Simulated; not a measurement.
# NbAs: what a guessed cell relaxes into, part 3 of 3

Aim: relax a trial structure of NbAs and see where it ends.

DFT PBE, scalar-relativistic, plane waves, PAW. Earlier steps stand in the parts before.

## (4) Spin check on a coarse mesh

input.yaml reads:

```yaml
crystal:
  lattice:
    - [3.3113732122, 0.0, 0.0]
    - [-1.6556866061, 2.8677333232, 0.0]
    - [0.0, 0.0, 8.4291566408]
  atoms:
    - { symbol: Nb, position: [0.0, 0.0, 0.6510321825], spin: 1.0 }
    - { symbol: Nb, position: [0.0, 0.0, 0.3489678175], spin: 1.0 }
    - { symbol: As, position: [0.3333333333, 0.6666666667, 0.8531664084] }
    - { symbol: As, position: [0.6666666667, 0.3333333333, 0.1468335916] }
basis:
  ecutwfc: 420
kpoints:
  mp_grid: { grid: [6, 6, 2] }
hamiltonian:
  xc: pbe
scf:
  occupations: { method: gaussian, width: 0.1 }
  lower_state_search: "off"
output:
  forces: true
  stress: true
  eigenvalues: true
  populations: true
magnetization:
  spin_polarized: true
```

Launch:

```
> dft run input.yaml --threads 1 --pin off --max-ram 2048MiB --backend cpu --events-out ev --progress --plain --runs-dir out
```

Log, cut to the lines that bear on the results:

```text
[...]
SCF converged after 16 iterations
Magnetization: 0.0000 μB (28.0000 up, 28.0000 down)
Absolute magnetization: 0.0000 μB (∫|ρ↑−ρ↓|, with the PAW one-centre terms)
Spin contamination: 0.0000 ħ² per cell (⟨S²⟩ above its minimum at these occupations)
[...]
        0.005319       0.000000       0.000000
        0.000000       0.005319      -0.000000
        0.000000      -0.000000      -0.079839
  P = ⅓ Tr σ = -0.0231 GPa (-0.231 kbar)
--- Band table (eV; the first three rows and the last of 28) ---
[...]
--- Löwdin populations: 4 sites ---
  site symbol       q [e]    m [muB]
     0     Nb     12.9337    -0.0000
     1     Nb     12.9337    -0.0000
     2     As     14.9600     0.0000
     3     As     14.9600     0.0000
  spilling = 0.003795 (of n_electrons = 56.000000)
```

It took 3.9 s on 1 thread of AMD EPYC 9R14 (Zen 4), shared host; peak memory 0.43 GiB.

By site:

```
atom  Löwdin electrons
 Nb1             12.93
 Nb2             12.93
 As3             14.96
 As4             14.96
```

The Löwdin counts miss 0.21 of the 56 electrons, which the atomic orbitals do not span, so they are no charges.

The same cell is solved with trial moments on Nb. The largest site moment that stays is 0.00 μB and the cell's total 0.00 μB. The workflow keeps spin only above 0.25 μB on a site, so the next run goes without spin.

## (5) Full relaxation

The end of the coarse run is made exact in the group found at a tolerance of 0.06 Å and reduced to its primitive cell.

input.yaml reads:

```yaml
crystal:
  lattice:
    - [3.3113732122, 0.0, 0.0]
    - [-1.6556866061, 2.8677333232, 0.0]
    - [0.0, 0.0, 8.4291566408]
  atoms:
    - { symbol: Nb, position: [0.0, 0.0, 0.6510321825] }
    - { symbol: Nb, position: [0.0, 0.0, 0.3489678175] }
    - { symbol: As, position: [0.3333333333, 0.6666666667, 0.8531664084] }
    - { symbol: As, position: [0.6666666667, 0.3333333333, 0.1468335916] }
basis:
  ecutwfc: 420
kpoints:
  mp_grid: { grid: [18, 18, 6] }
hamiltonian:
  xc: pbe
scf:
  occupations: { method: gaussian, width: 0.1 }
output:
  forces: true
  stress: true
  eigenvalues: true
relax:
  adjacent_minimum: "off"
  f_tol: 0.01
  max_steps: 80
  cell: { stress_tol: 0.05 }
```

Launch:

```
> dft run input.yaml --threads 1 --pin off --max-ram 2048MiB --backend cpu --events-out ev --progress --plain --runs-dir out
```

Log:

```text
Warning: RAYON_NUM_THREADS=1 ignored (pool sized by the plan → 1); use --threads N
[... 9 set-up lines as earlier in the session ...]
Crystal: 4 atoms, lattice volume = 80.044 Å³
Basis set: ecut = 420 eV, 1577 PW (Γ), exchange–correlation on 48×48×120 points (8 copies of the dense FFT grid, shifted against one another)
Bands: 34, of which v1, the nominal top of the filled ones, is band 28 counted from 1 (27 counted from 0)
[... 1 set-up line as earlier in the session ...]
Space group: P-3m1 (ITA 164), of the structure as read, at distance tolerance 4.3e-5 Å
k-points: 202 of 1944
[... 8 set-up lines as earlier in the session ...]
SCF iter   1: F=—  HF=-18816.160134 eV  |F-HF|=—  |Δ(HF+E_count)|=         —  Δρ=1.06e-2  dr2=4.16e-1  ethr=1.77e-3  ⟨swp⟩=5.4  Hψ=27163  notcnv=0
preconditioner: auto → Kerker (q_TF=auto, 2.571 Å⁻¹)  [metal: Δε(μ)=0.004 eV  Ē_g=5.972 eV  σ=0.100 eV  W_gap=0.03  n_scr=24 (ndim 8)  ℏωp=18.6 eV  f_vac=0.000  D(μ)=1.70/eV (n_scr^D=4)]
SCF iter   2: F=—  HF=-18816.134595 eV  |F-HF|=—  |Δ(HF+E_count)|=   2.55e-2  Δρ=6.00e-3  dr2=1.52e-1  ethr=7.43e-4  ⟨swp⟩=1.0  Hψ=8484  notcnv=0
SCF iter   3: F=—  HF=-18816.120621 eV  |F-HF|=—  |Δ(HF+E_count)|=   1.40e-2  Δρ=1.21e-3  dr2=4.33e-3  ethr=2.72e-4  ⟨swp⟩=2.0  Hψ=7621  notcnv=0
SCF iter   4: F=—  HF=-18816.119169 eV  |F-HF|=—  |Δ(HF+E_count)|=   1.45e-3  Δρ=8.21e-4  dr2=9.87e-4  ethr=7.73e-6  ⟨swp⟩=2.0  Hψ=11654  notcnv=0
SCF iter   5: F=—  HF=-18816.118929 eV  |F-HF|=—  |Δ(HF+E_count)|=   2.41e-4  Δρ=1.95e-4  dr2=1.37e-4  ethr=1.76e-6  ⟨swp⟩=2.0  Hψ=7825  notcnv=0
SCF iter   6: F=—  HF=-18816.118911 eV  |F-HF|=—  |Δ(HF+E_count)|=   1.81e-5  Δρ=6.85e-5  dr2=5.45e-6  ethr=2.45e-7  ⟨swp⟩=3.0  Hψ=12194  notcnv=0
SCF iter   7: F=—  HF=-18816.118916 eV  |F-HF|=—  |Δ(HF+E_count)|=   5.03e-6  Δρ=1.62e-5  dr2=4.58e-7  ethr=9.74e-9  ⟨swp⟩=3.0  Hψ=12690  notcnv=0  defer=26
SCF iter   8: F=-18816.118916 eV  HF=-18816.118916 eV  |F-HF|=2.19e-8  |Δ(HF+E_count)|=   8.21e-8  Δρ=5.19e-6  dr2=5.80e-8  ethr=1.79e-10  ⟨swp⟩=8.4  Hψ=26044  notcnv=0
SCF 1 converged in 8 iterations: F = -18816.118916 eV  dr2 = 5.80e-8
relax step   1: F+E_penalty+E_count = -18816.11891567 eV  Δ(F+E_penalty+E_count) = +0.000e0 eV  max|allowed force component| = 4.046e-2 eV/Å  Δτ_max = 0.0000 Å  P = +0.244 GPa  Ω = 80.044 Å³  (8 SCF iters, dr2 threshold 1.00e-7 eV, accepted)
Crystal: 4 atoms, lattice volume = 80.482 Å³
Basis set: ecut = 420 eV, 1589 PW (Γ), exchange–correlation on 48×48×120 points (8 copies of the dense FFT grid, shifted against one another)
[... 2 set-up lines as earlier in the session ...]
iter 1 solved again at ethr=8.54e-6 eV; its pass at ethr=3.10e-3 eV (dr2=4.78e-3 eV) is discarded
SCF iter   1: F=—  HF=-18816.119305 eV  |F-HF|=—  |Δ(HF+E_count)|=         —  Δρ=8.73e-4  dr2=4.83e-3  ethr=8.54e-6  ⟨swp⟩=2.5  Hψ=31471  notcnv=0
preconditioner: auto → Kerker (q_TF=auto, 2.568 Å⁻¹)  [metal: Δε(μ)=0.003 eV  Ē_g=5.890 eV  σ=0.100 eV  W_gap=0.02  n_scr=24 (ndim 8)  ℏωp=18.5 eV  f_vac=0.000  D(μ)=1.96/eV (n_scr^D=4)]
SCF iter   2: F=—  HF=-18816.119021 eV  |F-HF|=—  |Δ(HF+E_count)|=   2.85e-4  Δρ=4.70e-4  dr2=1.72e-3  ethr=8.54e-6  ⟨swp⟩=1.0  Hψ=6868  notcnv=0
SCF iter   3: F=—  HF=-18816.118848 eV  |F-HF|=—  |Δ(HF+E_count)|=   1.72e-4  Δρ=1.25e-4  dr2=8.73e-5  ethr=3.07e-6  ⟨swp⟩=1.7  Hψ=7071  notcnv=0
SCF iter   4: F=—  HF=-18816.118838 eV  |F-HF|=—  |Δ(HF+E_count)|=   1.07e-5  Δρ=7.35e-5  dr2=1.38e-5  ethr=1.56e-7  ⟨swp⟩=2.0  Hψ=11073  notcnv=0
SCF iter   5: F=—  HF=-18816.118833 eV  |F-HF|=—  |Δ(HF+E_count)|=   4.16e-6  Δρ=3.45e-5  dr2=1.32e-6  ethr=2.47e-8  ⟨swp⟩=2.0  Hψ=12127  notcnv=0
SCF iter   6: F=—  HF=-18816.118833 eV  |F-HF|=—  |Δ(HF+E_count)|=   4.64e-8  Δρ=8.90e-6  dr2=2.20e-7  ethr=3.52e-10  ⟨swp⟩=5.1  Hψ=29027  notcnv=0
SCF iter   7: F=-18816.118833 eV  HF=-18816.118833 eV  |F-HF|=2.18e-10  |Δ(HF+E_count)|=   1.09e-8  Δρ=2.10e-6  dr2=6.76e-9  ethr=3.52e-10  ⟨swp⟩=3.9  Hψ=20846  notcnv=0
SCF 2 converged in 7 iterations: F = -18816.118833 eV  dr2 = 6.76e-9
relax step   2: F+E_penalty+E_count = -18816.11883338 eV  Δ(F+E_penalty+E_count) = +8.229e-5 eV  max|allowed force component| = 3.186e-2 eV/Å  Δτ_max = 0.0007 Å  P = -0.282 GPa  Ω = 80.482 Å³  energy of the carried Pulay correction = -6.935e-5 eV  (7 SCF iters, dr2 threshold 1.97e-7 eV, rejected (line search))
Crystal: 4 atoms, lattice volume = 80.267 Å³
iter 1 solved again at ethr=3.61e-6 eV; its pass at ethr=3.10e-3 eV (dr2=2.02e-3 eV) is discarded
SCF iter   1: F=—  HF=-18816.119264 eV  |F-HF|=—  |Δ(HF+E_count)|=         —  Δρ=5.42e-4  dr2=2.05e-3  ethr=3.61e-6  ⟨swp⟩=1.8  Hψ=28502  notcnv=0
preconditioner: auto → Kerker (q_TF=auto, 2.569 Å⁻¹)  [metal: Δε(μ)=0.002 eV  Ē_g=5.890 eV  σ=0.100 eV  W_gap=0.01  n_scr=24 (ndim 8)  ℏωp=18.5 eV  f_vac=0.000  D(μ)=2.00/eV (n_scr^D=4)]
SCF iter   2: F=—  HF=-18816.119157 eV  |F-HF|=—  |Δ(HF+E_count)|=   1.07e-4  Δρ=2.87e-4  dr2=7.05e-4  ethr=3.61e-6  ⟨swp⟩=1.0  Hψ=6868  notcnv=0
SCF iter   3: F=—  HF=-18816.119092 eV  |F-HF|=—  |Δ(HF+E_count)|=   6.50e-5  Δρ=6.64e-5  dr2=3.00e-5  ethr=1.26e-6  ⟨swp⟩=1.7  Hψ=7101  notcnv=0
SCF iter   4: F=—  HF=-18816.119093 eV  |F-HF|=—  |Δ(HF+E_count)|=   1.21e-6  Δρ=3.24e-5  dr2=1.89e-6  ethr=5.36e-8  ⟨swp⟩=2.3  Hψ=10483  notcnv=0
SCF iter   5: F=—  HF=-18816.119093 eV  |F-HF|=—  |Δ(HF+E_count)|=   6.92e-7  Δρ=1.58e-5  dr2=3.16e-7  ethr=3.38e-9  ⟨swp⟩=2.0  Hψ=12098  notcnv=0
SCF iter   6: F=—  HF=-18816.119093 eV  |F-HF|=—  |Δ(HF+E_count)|=   3.12e-8  Δρ=4.36e-6  dr2=1.63e-8  ethr=5.64e-10  ⟨swp⟩=2.0  Hψ=12128  notcnv=0
SCF iter   7: F=—  HF=-18816.119093 eV  |F-HF|=—  |Δ(HF+E_count)|=   3.73e-9  Δρ=1.05e-6  dr2=1.43e-9  ethr=2.92e-11  ⟨swp⟩=3.0  Hψ=12808  notcnv=0
SCF iter   8: F=—  HF=-18816.119093 eV  |F-HF|=—  |Δ(HF+E_count)|=  7.13e-10  Δρ=3.34e-7  dr2=1.53e-10  ethr=2.56e-12  ⟨swp⟩=2.0  Hψ=8896  notcnv=0
SCF iter   9: F=-18816.119093 eV  HF=-18816.119093 eV  |F-HF|=0.00e0  |Δ(HF+E_count)|=  4.37e-11  Δρ=7.61e-8  dr2=8.87e-12  ethr=1.00e-12  ⟨swp⟩=4.0  Hψ=23931  notcnv=0
SCF 3 converged in 9 iterations: F = -18816.119093 eV  dr2 = 8.87e-12
relax step   3: F+E_penalty+E_count = -18816.11909276 eV  Δ(F+E_penalty+E_count) = -1.771e-4 eV  max|allowed force component| = 1.360e-3 eV/Å  Δτ_max = 0.0018 Å  P = +0.002 GPa  Ω = 80.267 Å³  energy of the carried Pulay correction = -3.532e-5 eV  (9 SCF iters, accepted)
[... 1 set-up line as earlier in the session ...]
iter 1 solved again at ethr=2.24e-8 eV; its pass at ethr=3.10e-3 eV (dr2=1.26e-5 eV) is discarded
SCF iter   1: F=—  HF=-18816.119124 eV  |F-HF|=—  |Δ(HF+E_count)|=         —  Δρ=1.10e-5  dr2=3.30e-9  ethr=2.24e-8  ⟨swp⟩=3.6  Hψ=47435  notcnv=0
preconditioner: auto → Kerker (q_TF=auto, 2.569 Å⁻¹)  [metal: Δε(μ)=0.003 eV  Ē_g=5.895 eV  σ=0.100 eV  W_gap=0.02  n_scr=24 (ndim 8)  ℏωp=18.5 eV  f_vac=0.000  D(μ)=1.98/eV (n_scr^D=4)]
SCF iter   2: F=—  HF=-18816.119128 eV  |F-HF|=—  |Δ(HF+E_count)|=   4.47e-6  Δρ=5.61e-6  dr2=1.03e-9  ethr=5.89e-12  ⟨swp⟩=2.4  Hψ=12966  notcnv=0
SCF iter   3: F=—  HF=-18816.119129 eV  |F-HF|=—  |Δ(HF+E_count)|=   1.23e-7  Δρ=1.10e-6  dr2=6.78e-11  ethr=1.84e-12  ⟨swp⟩=2.0  Hψ=12505  notcnv=0
iter 4 did not close the SCF: its close was put off for the readings that it lacked (scf_convergence_deferred on its scf_iter line)
SCF iter   4: F=-18816.119129 eV  HF=-18816.119129 eV  |F-HF|=2.18e-11  |Δ(HF+E_count)|=   4.47e-9  Δρ=1.14e-7  dr2=5.00e-12  ethr=1.00e-12  ⟨swp⟩=1.0  Hψ=6868  notcnv=0
iter 5 did not close the SCF: its close was put off for the readings that it lacked (scf_convergence_deferred on its scf_iter line)
SCF iter   5: F=-18816.119129 eV  HF=-18816.119129 eV  |F-HF|=3.64e-12  |Δ(HF+E_count)|=  2.55e-11  Δρ=1.37e-8  dr2=3.85e-13  ethr=1.00e-12  ⟨swp⟩=1.0  Hψ=6868  notcnv=0
iter 6 did not close the SCF: its close was put off for the readings that it lacked (scf_convergence_deferred on its scf_iter line)
SCF iter   6: F=-18816.119129 eV  HF=-18816.119129 eV  |F-HF|=7.28e-12  |Δ(HF+E_count)|=  3.64e-12  Δρ=6.19e-9  dr2=1.06e-13  ethr=1.00e-12  ⟨swp⟩=1.0  Hψ=6868  notcnv=0
iter 7 did not close the SCF: its close was put off for the readings that it lacked (scf_convergence_deferred on its scf_iter line)
SCF iter   7: F=-18816.119129 eV  HF=-18816.119129 eV  |F-HF|=3.64e-12  |Δ(HF+E_count)|=    0.00e0  Δρ=3.95e-9  dr2=3.23e-14  ethr=1.00e-12  ⟨swp⟩=1.0  Hψ=6868  notcnv=0
SCF iter   8: F=-18816.119129 eV  HF=-18816.119129 eV  |F-HF|=0.00e0  |Δ(HF+E_count)|=    0.00e0  Δρ=6.80e-10  dr2=6.01e-16  ethr=1.00e-12  ⟨swp⟩=2.0  Hψ=16323  notcnv=0
SCF 4 converged in 8 iterations: F = -18816.119129 eV  dr2 = 6.01e-16
relax step   4: F+E_penalty+E_count = -18816.11912861 eV  Δ(F+E_penalty+E_count) = -3.585e-5 eV  max|allowed force component| = 1.356e-3 eV/Å  Δτ_max = 0.0000 Å  P = +0.002 GPa  Ω = 80.267 Å³  stress off target by 7.98e-3 GPa  SCF on the basis re-selected at this cell (its energy is not comparable with the rows above)  (8 SCF iters)
basis re-selected at this cell: Δ(F+E_penalty+E_count) = -3.585e-5 eV, ΔP = +0.000 GPa vs the last step (what re-selecting the basis moved, of the pressure what is left beyond the Pulay correction that the steps carried, after the strain that the cell walked since its last selection, with what the two solves' SCF thresholds leave and, on support functions, any second-order correction that the steps lacked; it is no measure of the basis error at this ecutwfc). This SCF's stress stands 7.98e-3 GPa from its target on what of the cell is left free (relax.cell.stress_tol is 5.00e-2 GPa) and its largest allowed force component is 1.36e-3 eV/Å (relax.f_tol is 1.00e-2 eV/Å): within both
SCF converged after 8 iterations
Free energy (F): -18816.119129 eV
Harris-Foulkes:  -18816.119129 eV  (|F-HF|=0.00e0)
Internal energy: -18816.109205 eV  (E = F + TS)
E sigma→0 (E₀):  -18816.114167 eV
Entropy (-TS):   -0.009923 eV (-2.481 meV/atom)
Fermi energy:    13.307429 eV
--- Per-component energies (eV) ---
  E_band       = -619.805082
  E_kinetic    = 994.213806
  E_local      = -4933.149149  (includes V_loc(G=0)·N_el)
  E_nonlocal   = -1099.580979
  E_hartree    = 2376.329929
  E_xc         = -508.669852
  E_vxc        = -583.341391  (∫ρ·V_xc dr)
  E_paw        = -9817.182108  (= ΣΔE_a)
  E_vpaw       = 249.392745  (= ΣTr[D̂ρ^β])
  E_aug_tail   = 0.000028  (compensation charges beyond the density's cutoff)
  E_ewald      = -5828.070880
  E_smearing   = -0.009923  (= −TS)
  E_closure    = 0.000000  (closes the sum)
  Σ components = -18816.119129   (vs F -18816.119129, Δ=0.00e0)
--- Forces (eV/Å), atoms counted from 1 ---
  atom   1  Nb     0.00000000    -0.00000000    -0.00026856
  atom   2  Nb    -0.00000000     0.00000000     0.00026856
  atom   3  As    -0.00000000    -0.00000000     0.00135560
  atom   4  As     0.00000000     0.00000000    -0.00135560
  max |Σ_I F_I| component: 4.63e-18 eV/Å
--- Stress (GPa, compression-positive) ---
       -0.000931       0.000000      -0.000000
        0.000000      -0.000931       0.000000
       -0.000000       0.000000       0.007983
  P = ⅓ Tr σ = 0.0020 GPa (0.020 kbar)
--- Band table (eV; the first three rows and the last of 202) ---
  k-point 0: bands = ["-41.4207", "-41.2366", "-21.8089", "-21.8089", "-21.8049", "-21.8049", "-21.7801", "-21.7801", "-21.7764", "-21.7764", "-21.7688", "-21.7686", "-18.1007", "-17.3132", "-17.3132", "-17.1754", "-17.1754", "-16.9301", "0.7983", "2.4153", "7.8122", "10.7653", "12.0736", "12.5365", "12.5823", "12.5823", "12.8176", "12.8176", "13.9571", "13.9571", "15.2864", "15.2864", "16.9434", "17.9295"]
  k-point 1: bands = ["-41.4207", "-41.2366", "-21.8089", "-21.8089", "-21.8049", "-21.8049", "-21.7801", "-21.7801", "-21.7764", "-21.7764", "-21.7688", "-21.7686", "-18.1007", "-17.3132", "-17.3132", "-17.1754", "-17.1754", "-16.9302", "0.8168", "2.3794", "7.9370", "10.3835", "12.1500", "12.5948", "12.5948", "12.8046", "12.8046", "12.8720", "13.9571", "13.9571", "15.2884", "15.2884", "16.7750", "17.8026"]
  k-point 2: bands = ["-41.4207", "-41.2366", "-21.8089", "-21.8089", "-21.8049", "-21.8049", "-21.7801", "-21.7801", "-21.7764", "-21.7764", "-21.7688", "-21.7686", "-18.1005", "-17.3132", "-17.3132", "-17.1754", "-17.1754", "-16.9304", "0.8559", "2.3063", "8.2675", "9.7366", "12.1833", "12.6266", "12.6266", "12.7716", "12.7716", "13.5300", "13.9577", "13.9577", "15.2914", "15.2914", "16.3696", "17.6477"]
  k-point 201: bands = ["-41.3792", "-41.1971", "-21.8062", "-21.8017", "-21.8003", "-21.8003", "-21.7850", "-21.7842", "-21.7842", "-21.7759", "-21.7617", "-21.7617", "-18.0072", "-17.5719", "-17.5719", "-17.4144", "-17.4144", "-16.8540", "3.7005", "3.7005", "9.1940", "9.1940", "9.8139", "10.3916", "11.4068", "11.4068", "12.1339", "12.1339", "14.5240", "14.7022", "14.7022", "15.8116", "15.8116", "17.1763"]
--- Relaxed structure (3 steps of the walk, 2 accepted, 1 SCFs on fresh bases) ---
  F+E_penalty+E_count = -18816.11912861 eV   max|allowed force component| = 1.356e-3 eV/Å   (the final SCF, on the basis selected at the relaxed cell)
  cell:  # Å, volume = 80.2668 Å³
    - [3.3158687569429626, 0.0, 3.946150787965367e-34]
    - [-1.6579343784714813, 2.8716265791277333, 1.5058326931456912e-19]
    - [0.0, 4.426108781708915e-19, 8.429673208606065]
  atoms:
    - { symbol: Nb, position: [-1.1362123025447343e-20, -2.2724246050894806e-20, 0.6508232744639273] }
    - { symbol: Nb, position: [1.1362123025447328e-20, 2.2724246050894848e-20, 0.34917672553607276] }
    - { symbol: As, position: [0.33333333333333337, 0.6666666666666667, 0.8529739165434259] }
    - { symbol: As, position: [0.6666666666666666, 0.33333333333333337, 0.14702608345657422] }
```

It took 55 s on 1 thread of AMD EPYC 9R14 (Zen 4), shared host; peak memory 0.73 GiB.

Relaxation path:

| step | energy from step 1 (eV/cell) | largest force component (eV/Å) | pressure (GPa) | volume (Å³) |
| --- | --- | --- | --- | --- |
| 1 | 0.0000 | 0.0405 | 0.24 | 80.04 |
| 2 | 0.0001 | 0.0319 | -0.28 | 80.48 |
| 3 | -0.0002 | 0.0014 | 0.00 | 80.27 |
| 4 | -0.0002 | 0.0014 | 0.00 | 80.27 |

Step 1 is the start. Step 4 repeats the geometry before it on a plane-wave basis chosen anew for that cell, so its energy need not be comparable with the rows above. Step 2 was tried and not accepted.

|  | before | after | change |
| --- | --- | --- | --- |
| a (Å) | 3.311 | 3.316 | +0.1 % |
| b (Å) | 3.311 | 3.316 | +0.1 % |
| c (Å) | 8.429 | 8.430 | 0.0 % |
| volume (Å³/atom) | 20.01 | 20.07 | +0.3 % |
| shortest distance (Å) | 2.546 | 2.543 | -0.1 % |
| space group (0.01 Å) | P-3m1 | P-3m1 | same |

Forces and stress were held to the start's 12 operations: a distortion of lower symmetry was not tested.

## (6) The same system, input altered

Changes to input.yaml since step 5:

```diff
@@ -18,6 +18,7 @@
   occupations: { method: gaussian, width: 0.1 }
+  max_iter: [1, 2]
 output:
   forces: true
+  eigenvalues: true
   stress: true
-  eigenvalues: true
 relax:
```

Launch:

```
> dft run input.yaml --threads 1 --pin off --max-ram 2048MiB --backend cpu --events-out ev --progress --plain --runs-dir out
```

Log:

```text
Error: YAML parse error: error: line 19 column 13: expected string scalar
  --> <input>:19:13
   |
17 | scf:
18 |   occupations: { method: gaussian, width: 0.1 }
19 |   max_iter: [1, 2]
   |             ^ expected string scalar
20 | output:
21 |   forces: true
   |
```

Run time: 0.02 s. Hardware: 1 thread of AMD EPYC 9R14 (Zen 4), shared host; peak memory 0.029 GiB.

## (7) Why it ended so

The program refused the input before any cycle. The line that matters: «line 19 column 13: expected string scalar»

The suspect setting: scf.max_iter is [1, 2]. The parser can't turn the typed value into what the key holds.

What to do: delete scf.max_iter (the default then holds).

## (8) What came out

This closing draws on all 3 parts. Changes of volume or cell count from the first structure of part 1.

| quantity | value |
| --- | --- |
| symmetry at the end (tolerance 0.05 Å) | space group P-3m1 (No. 164) |
| conventional cell | a = 3.316 Å, b = 3.316 Å, c = 8.430 Å, α = 90.00°, β = 90.00°, γ = 120.00° |
| volume | 20.07 Å³/atom |
| energy over the elements | +0.18 eV/atom |
| gap on the mesh | none (metal) |

**Reading.** The space group P-3m1 (No. 164) is kept, and the volume per atom shrinks by 51.8 % from the first guess. The formation energy is positive, so the separate elements lie lower. No finished test with a distortion of lower symmetry is shown, so the end may be a saddle point. Other magnetic orders were not searched.
